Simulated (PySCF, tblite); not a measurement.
# C4H6Cl3N2Sc, a solvent cluster: infrared bands, NMR shifts, interaction energy and electronic excitations, part 2 of 4

tblite 0.8.0 and PySCF 2.14.0. Atoms count from 0, parts from 1. Earlier steps stand in the parts before.

## 5. Interaction energy: PBE0-D3(BJ)/def2-SVP

The job: settings as JSON, then the geometry in Å.

```
{"job": {"kind": "inter", "xc": "PBE0", "basis": "def2-SVP", "disp": "d3bj", "pairs": true}, "charge": 0, "multiplicity": 1, "parts": [{"atoms": "0-3", "charge": 0, "multiplicity": 1}, {"atoms": "4-9", "charge": 0, "multiplicity": 1}, {"atoms": "10-15", "charge": 0, "multiplicity": 1}]}
Cl     1.851414    -1.674196     0.574336
Sc     1.866500     0.361986    -0.505210
Cl     1.741834    -0.027295    -2.756522
Cl    -0.111387     1.290391     0.195434
C      1.125076     4.265681    -2.284657
C      1.863209     3.298054    -1.555738
N      2.440357     2.500868    -0.961187
H      1.772081     5.082618    -2.600723
H      0.688724     3.777333    -3.157460
H      0.324457     4.647647    -1.650355
C      5.555671    -2.048563    -0.595298
C      4.772496    -0.867803    -0.535104
N      4.108775     0.068342    -0.465347
H      5.861497    -2.238190    -1.623704
H      6.433549    -1.954621     0.043115
H      4.930554    -2.871960    -0.242710
```

Level: PBE0-D3(BJ)/def2-SVP interaction energy, counterpoise and uncorrected, gas phase.

The program printed:

```text
part 1, own basis, geometry of the cluster
coarse grid: 26392 points
cycle   1  E = -2140.1171699242  dE =  2.476e-01  |g| = 9.325e-01  |ddm| = 2.947e+00
cycle   2  E = -2139.9890311252  dE =  1.281e-01  |g| = 9.931e-01  |ddm| = 2.176e+00
cycle   3  E = -2140.3649855686  dE = -3.760e-01  |g| = 1.729e-01  |ddm| = 1.593e+00
cycle   4  E = -2140.3725782778  dE = -7.593e-03  |g| = 2.727e-02  |ddm| = 2.426e-01
cycle   5  E = -2140.3727827796  dE = -2.045e-04  |g| = 7.878e-03  |ddm| = 3.788e-02
cycle   6  E = -2140.3727955029  dE = -1.272e-05  |g| = 3.073e-03  |ddm| = 9.198e-03
cycle   7  E = -2140.3727987318  dE = -3.229e-06  |g| = 6.818e-04  |ddm| = 3.563e-03
final grid: 48280 points
cycle   8  E = -2140.3728565347  dE =  3.603e-07  |g| = 1.270e-03  |ddm| = 2.423e-03
cycle   9  E = -2140.3728543988  dE =  2.136e-06  |g| = 2.758e-03  |ddm| = 4.595e-03
cycle  10  E = -2140.3728570908  dE = -2.692e-06  |g| = 2.288e-04  |ddm| = 3.204e-03
cycle  11  E = -2140.3728571076  dE = -1.683e-08  |g| = 1.234e-05  |ddm| = 3.064e-04
cycle  12  E = -2140.3728571077  dE = -6.457e-11  |g| = 3.832e-06  |ddm| = 1.913e-05
converged SCF energy = -2140.3728571077

part 2, own basis, geometry of the cluster
coarse grid: 5096 points
cycle   1  E = -132.4322801742  dE =  2.754e-01  |g| = 3.985e-01  |ddm| = 2.600e+00
cycle   2  E = -132.2977197732  dE =  1.346e-01  |g| = 8.748e-01  |ddm| = 1.036e+00
cycle   3  E = -132.4730603265  dE = -1.753e-01  |g| = 6.782e-02  |ddm| = 6.663e-01
cycle   4  E = -132.4741754306  dE = -1.115e-03  |g| = 2.104e-02  |ddm| = 8.250e-02
cycle   5  E = -132.4742802797  dE = -1.048e-04  |g| = 3.700e-03  |ddm| = 1.974e-02
cycle   6  E = -132.4742836819  dE = -3.402e-06  |g| = 6.241e-04  |ddm| = 4.299e-03
final grid: 49528 points
cycle   7  E = -132.4905866791  dE = -8.564e-06  |g| = 4.249e-03  |ddm| = 1.255e-02
cycle   8  E = -132.4905871439  dE = -4.648e-07  |g| = 4.090e-03  |ddm| = 7.240e-03
cycle   9  E = -132.4905912959  dE = -4.152e-06  |g| = 5.727e-04  |ddm| = 3.434e-03
cycle  10  E = -132.4905913661  dE = -7.022e-08  |g| = 1.618e-04  |ddm| = 5.030e-04
cycle  11  E = -132.4905913717  dE = -5.563e-09  |g| = 2.519e-05  |ddm| = 1.348e-04
cycle  12  E = -132.4905913719  dE = -1.652e-10  |g| = 2.927e-06  |ddm| = 2.771e-05
converged SCF energy = -132.4905913719

part 3, own basis, geometry of the cluster
coarse grid: 5096 points
cycle   1  E = -132.4319591287  dE =  2.762e-01  |g| = 3.987e-01  |ddm| = 2.600e+00
cycle   2  E = -132.2973658097  dE =  1.346e-01  |g| = 8.750e-01  |ddm| = 1.037e+00
cycle   3  E = -132.4727824790  dE = -1.754e-01  |g| = 6.790e-02  |ddm| = 6.667e-01
cycle   4  E = -132.4739008545  dE = -1.118e-03  |g| = 2.104e-02  |ddm| = 8.258e-02
cycle   5  E = -132.4740056404  dE = -1.048e-04  |g| = 3.703e-03  |ddm| = 1.975e-02
cycle   6  E = -132.4740090476  dE = -3.407e-06  |g| = 6.241e-04  |ddm| = 4.300e-03
final grid: 49528 points
cycle   7  E = -132.4904812279  dE = -9.276e-06  |g| = 4.292e-03  |ddm| = 1.332e-02
cycle   8  E = -132.4904817656  dE = -5.378e-07  |g| = 4.100e-03  |ddm| = 7.282e-03
cycle   9  E = -132.4904859672  dE = -4.202e-06  |g| = 3.344e-04  |ddm| = 3.427e-03
cycle  10  E = -132.4904859878  dE = -2.060e-08  |g| = 1.804e-04  |ddm| = 3.879e-04
cycle  11  E = -132.4904859946  dE = -6.769e-09  |g| = 3.172e-05  |ddm| = 1.347e-04
cycle  12  E = -132.4904859949  dE = -2.488e-10  |g| = 3.221e-06  |ddm| = 3.120e-05
converged SCF energy = -132.4904859949

part 1, own basis, relaxed alone
coarse grid: 26392 points
cycle   1  E = -2140.0794379785  dE =  3.601e-01  |g| = 1.023e+00  |ddm| = 3.006e+00
cycle   2  E = -2139.9547818994  dE =  1.247e-01  |g| = 1.069e+00  |ddm| = 2.264e+00
cycle   3  E = -2140.3756090071  dE = -4.208e-01  |g| = 1.582e-01  |ddm| = 1.618e+00
cycle   4  E = -2140.3817584202  dE = -6.149e-03  |g| = 2.488e-02  |ddm| = 2.370e-01
cycle   5  E = -2140.3819602949  dE = -2.019e-04  |g| = 4.645e-03  |ddm| = 3.815e-02
cycle   6  E = -2140.3819650869  dE = -4.792e-06  |g| = 2.043e-03  |ddm| = 4.018e-03
final grid: 48280 points
cycle   7  E = -2140.3820019993  dE =  4.492e-06  |g| = 4.115e-03  |ddm| = 6.971e-03
cycle   8  E = -2140.3819806354  dE =  2.136e-05  |g| = 8.816e-03  |ddm| = 1.434e-02
cycle   9  E = -2140.3820079593  dE = -2.732e-05  |g| = 1.759e-04  |ddm| = 9.811e-03
cycle  10  E = -2140.3820079664  dE = -7.088e-09  |g| = 1.208e-05  |ddm| = 1.376e-04
cycle  11  E = -2140.3820079665  dE = -7.913e-11  |g| = 5.641e-06  |ddm| = 2.895e-05
converged SCF energy = -2140.3820079665

part 2, own basis, relaxed alone
coarse grid: 5096 points
cycle   1  E = -132.4328533076  dE =  2.677e-01  |g| = 4.014e-01  |ddm| = 2.596e+00
cycle   2  E = -132.3004967982  dE =  1.324e-01  |g| = 8.715e-01  |ddm| = 1.026e+00
cycle   3  E = -132.4739003633  dE = -1.734e-01  |g| = 6.553e-02  |ddm| = 6.590e-01
cycle   4  E = -132.4749416342  dE = -1.041e-03  |g| = 2.066e-02  |ddm| = 8.123e-02
cycle   5  E = -132.4750430065  dE = -1.014e-04  |g| = 3.744e-03  |ddm| = 1.921e-02
cycle   6  E = -132.4750464780  dE = -3.472e-06  |g| = 6.112e-04  |ddm| = 4.265e-03
final grid: 49528 points
cycle   7  E = -132.4910722162  dE = -9.054e-06  |g| = 4.327e-03  |ddm| = 1.329e-02
cycle   8  E = -132.4910726288  dE = -4.126e-07  |g| = 4.207e-03  |ddm| = 7.464e-03
cycle   9  E = -132.4910770026  dE = -4.374e-06  |g| = 7.095e-04  |ddm| = 3.556e-03
cycle  10  E = -132.4910771120  dE = -1.093e-07  |g| = 1.579e-04  |ddm| = 5.825e-04
cycle  11  E = -132.4910771173  dE = -5.348e-09  |g| = 2.623e-05  |ddm| = 1.419e-04
cycle  12  E = -132.4910771175  dE = -1.792e-10  |g| = 3.005e-06  |ddm| = 2.903e-05
converged SCF energy = -132.4910771175

part 3, own basis, relaxed alone: E = -132.4910771175 (as before)

cluster
final grid: 147328 points
cycle   1  E = -2405.4044068905  dE = -4.676e-02  |g| = 3.374e-01  |ddm| = 1.266e+00
cycle   2  E = -2405.2842665111  dE =  1.201e-01  |g| = 8.183e-01  |ddm| = 8.068e-01
cycle   3  E = -2405.4292026656  dE = -1.449e-01  |g| = 5.381e-02  |ddm| = 5.510e-01
cycle   4  E = -2405.4298233373  dE = -6.207e-04  |g| = 2.843e-02  |ddm| = 9.844e-02
cycle   5  E = -2405.4300879352  dE = -2.646e-04  |g| = 4.106e-03  |ddm| = 4.043e-02
cycle   6  E = -2405.4300927659  dE = -4.831e-06  |g| = 1.236e-03  |ddm| = 6.776e-03
cycle   7  E = -2405.4300932076  dE = -4.417e-07  |g| = 3.035e-04  |ddm| = 1.722e-03
cycle   8  E = -2405.4300932203  dE = -1.268e-08  |g| = 2.179e-04  |ddm| = 3.980e-04
cycle   9  E = -2405.4300932303  dE = -1.005e-08  |g| = 5.110e-05  |ddm| = 1.719e-04
cycle  10  E = -2405.4300932310  dE = -6.394e-10  |g| = 9.829e-06  |ddm| = 5.424e-05
converged SCF energy = -2405.4300932310

part 1 in the basis of the cluster
final grid: 147328 points
cycle   1  E = -2140.3782086747  dE = -5.347e-03  |g| = 1.081e-02  |ddm| = 5.507e-01
cycle   2  E = -2140.3781876990  dE =  2.098e-05  |g| = 1.501e-02  |ddm| = 3.967e-02
cycle   3  E = -2140.3782543990  dE = -6.670e-05  |g| = 4.891e-03  |ddm| = 2.366e-02
cycle   4  E = -2140.3782626133  dE = -8.214e-06  |g| = 1.157e-03  |ddm| = 7.433e-03
cycle   5  E = -2140.3782629992  dE = -3.859e-07  |g| = 2.334e-04  |ddm| = 1.548e-03
cycle   6  E = -2140.3782630153  dE = -1.613e-08  |g| = 4.139e-05  |ddm| = 3.728e-04
cycle   7  E = -2140.3782630158  dE = -5.289e-10  |g| = 9.093e-06  |ddm| = 6.670e-05
converged SCF energy = -2140.3782630158

part 2 in the basis of the cluster
final grid: 147328 points
cycle   1  E = -132.4934594030  dE = -2.861e-03  |g| = 1.042e-02  |ddm| = 3.442e-01
cycle   2  E = -132.4934543954  dE =  5.008e-06  |g| = 1.514e-02  |ddm| = 3.102e-02
cycle   3  E = -132.4935008362  dE = -4.644e-05  |g| = 4.795e-03  |ddm| = 1.304e-02
cycle   4  E = -132.4935058385  dE = -5.002e-06  |g| = 9.995e-04  |ddm| = 3.987e-03
cycle   5  E = -132.4935061180  dE = -2.795e-07  |g| = 3.675e-05  |ddm| = 1.302e-03
cycle   6  E = -132.4935061183  dE = -3.066e-10  |g| = 7.738e-06  |ddm| = 5.083e-05
converged SCF energy = -132.4935061183

part 3 in the basis of the cluster
final grid: 147328 points
cycle   1  E = -132.4933610071  dE = -2.880e-03  |g| = 1.050e-02  |ddm| = 3.426e-01
cycle   2  E = -132.4933539169  dE =  7.090e-06  |g| = 1.556e-02  |ddm| = 3.132e-02
cycle   3  E = -132.4934033923  dE = -4.948e-05  |g| = 4.689e-03  |ddm| = 1.321e-02
cycle   4  E = -132.4934081794  dE = -4.787e-06  |g| = 9.962e-04  |ddm| = 3.942e-03
cycle   5  E = -132.4934084577  dE = -2.783e-07  |g| = 3.787e-05  |ddm| = 1.295e-03
cycle   6  E = -132.4934084580  dE = -3.234e-10  |g| = 8.016e-06  |ddm| = 5.082e-05
converged SCF energy = -132.4934084580

parts 1 and 2 in the basis of the cluster
final grid: 147328 points
cycle   1  E = -2272.8939512126  dE = -2.615e-02  |g| = 2.673e-01  |ddm| = 9.964e-01
cycle   2  E = -2272.8230875945  dE =  7.086e-02  |g| = 6.293e-01  |ddm| = 6.133e-01
cycle   3  E = -2272.9098267039  dE = -8.674e-02  |g| = 3.211e-02  |ddm| = 4.175e-01
cycle   4  E = -2272.9099741484  dE = -1.474e-04  |g| = 2.237e-02  |ddm| = 6.339e-02
cycle   5  E = -2272.9101422998  dE = -1.682e-04  |g| = 3.265e-03  |ddm| = 3.124e-02
cycle   6  E = -2272.9101454268  dE = -3.127e-06  |g| = 8.983e-04  |ddm| = 4.924e-03
cycle   7  E = -2272.9101456660  dE = -2.392e-07  |g| = 1.596e-04  |ddm| = 1.220e-03
cycle   8  E = -2272.9101456727  dE = -6.736e-09  |g| = 5.221e-05  |ddm| = 2.255e-04
cycle   9  E = -2272.9101456735  dE = -7.649e-10  |g| = 1.103e-05  |ddm| = 6.489e-05
converged SCF energy = -2272.9101456735

parts 1 and 3 in the basis of the cluster
final grid: 147328 points
cycle   1  E = -2272.8955166229  dE = -2.575e-02  |g| = 2.705e-01  |ddm| = 9.978e-01
cycle   2  E = -2272.8229561200  dE =  7.256e-02  |g| = 6.369e-01  |ddm| = 6.202e-01
cycle   3  E = -2272.9117849359  dE = -8.883e-02  |g| = 3.287e-02  |ddm| = 4.210e-01
cycle   4  E = -2272.9119420602  dE = -1.571e-04  |g| = 2.301e-02  |ddm| = 6.569e-02
cycle   5  E = -2272.9121205922  dE = -1.785e-04  |g| = 3.125e-03  |ddm| = 3.177e-02
cycle   6  E = -2272.9121234226  dE = -2.830e-06  |g| = 9.408e-04  |ddm| = 4.894e-03
cycle   7  E = -2272.9121236854  dE = -2.628e-07  |g| = 1.745e-04  |ddm| = 1.296e-03
cycle   8  E = -2272.9121236936  dE = -8.206e-09  |g| = 5.659e-05  |ddm| = 2.768e-04
cycle   9  E = -2272.9121236945  dE = -9.386e-10  |g| = 1.316e-05  |ddm| = 8.246e-05
converged SCF energy = -2272.9121236945

parts 2 and 3 in the basis of the cluster
final grid: 147328 points
cycle   1  E = -264.9764810396  dE = -3.983e-03  |g| = 8.313e-02  |ddm| = 5.045e-01
cycle   2  E = -264.9688027838  dE =  7.678e-03  |g| = 2.057e-01  |ddm| = 2.033e-01
cycle   3  E = -264.9780963637  dE = -9.294e-03  |g| = 4.044e-03  |ddm| = 1.348e-01
cycle   4  E = -264.9781010718  dE = -4.708e-06  |g| = 1.194e-03  |ddm| = 6.541e-03
cycle   5  E = -264.9781014504  dE = -3.786e-07  |g| = 2.653e-04  |ddm| = 1.630e-03
cycle   6  E = -264.9781014674  dE = -1.699e-08  |g| = 8.996e-05  |ddm| = 2.822e-04
cycle   7  E = -264.9781014687  dE = -1.314e-09  |g| = 4.900e-05  |ddm| = 8.683e-05
cycle   8  E = -264.9781014692  dE = -5.127e-10  |g| = 9.443e-06  |ddm| = 3.667e-05
converged SCF energy = -264.9781014692

Interaction energy (kcal/mol)
  counterpoise      -46.345
  uncorrected       -53.396
  dispersion part    -5.610
  deformation         6.344
  binding           -40.001

Decomposition of the uncorrected value (kcal/mol)
  electrostatic     -71.110
  Pauli              68.785
  orbital           -45.461
  dispersion         -5.610

Charge of each part in the cluster: -0.145 0.074 0.071

Pairs (kcal/mol): 1-2 -26.745, 1-3 -27.953, 2-3 5.120
  two-body sum -49.577, many-body rest 3.232
```

Run time: 5.3 min. Hardware: 1 thread of Intel Xeon at 2.50GHz, shared host; peak memory 0.67 GiB.

Contacts at this geometry (a selection, picked against the atoms' radii; other short pairs can be missing):

| atoms | distance (Å) | kind (by distance and angle) | angle (°) |
| --- | --- | --- | --- |
| Sc1···N6 | 2.26 | bonding distance | – |
| Sc1···N12 | 2.26 | bonding distance | – |
| Sc1···C5 | 3.12 | inside the van der Waals sum | – |
| Sc1···C11 | 3.16 | inside the van der Waals sum | – |

The decomposition goes in steps from the parts' own densities: electrostatics between them unchanged, then the rise on making their orbitals orthogonal (called Pauli here; it holds the exchange-correlation between the parts too, so it can be small or negative at long range), then orbital relaxation, then the dispersion term. Charges of the parts share the cluster's density out in proportion to the parts' own densities.

The SCF energies in the log hold no dispersion term; the tabulated energies do.

The parts:

| part | SMILES | deformation (kcal/mol) | HOMO alone (eV) | charge in the cluster (e) |
| --- | --- | --- | --- | --- |
| 1 | [Cl][Sc]([Cl])[Cl] | 5.67 | -8.89 | -0.145 |
| 2 | CC#N | 0.30 | -9.40 | 0.074 |
| 3 | CC#N | 0.37 | -9.40 | 0.071 |

[end of part 2 of 4]
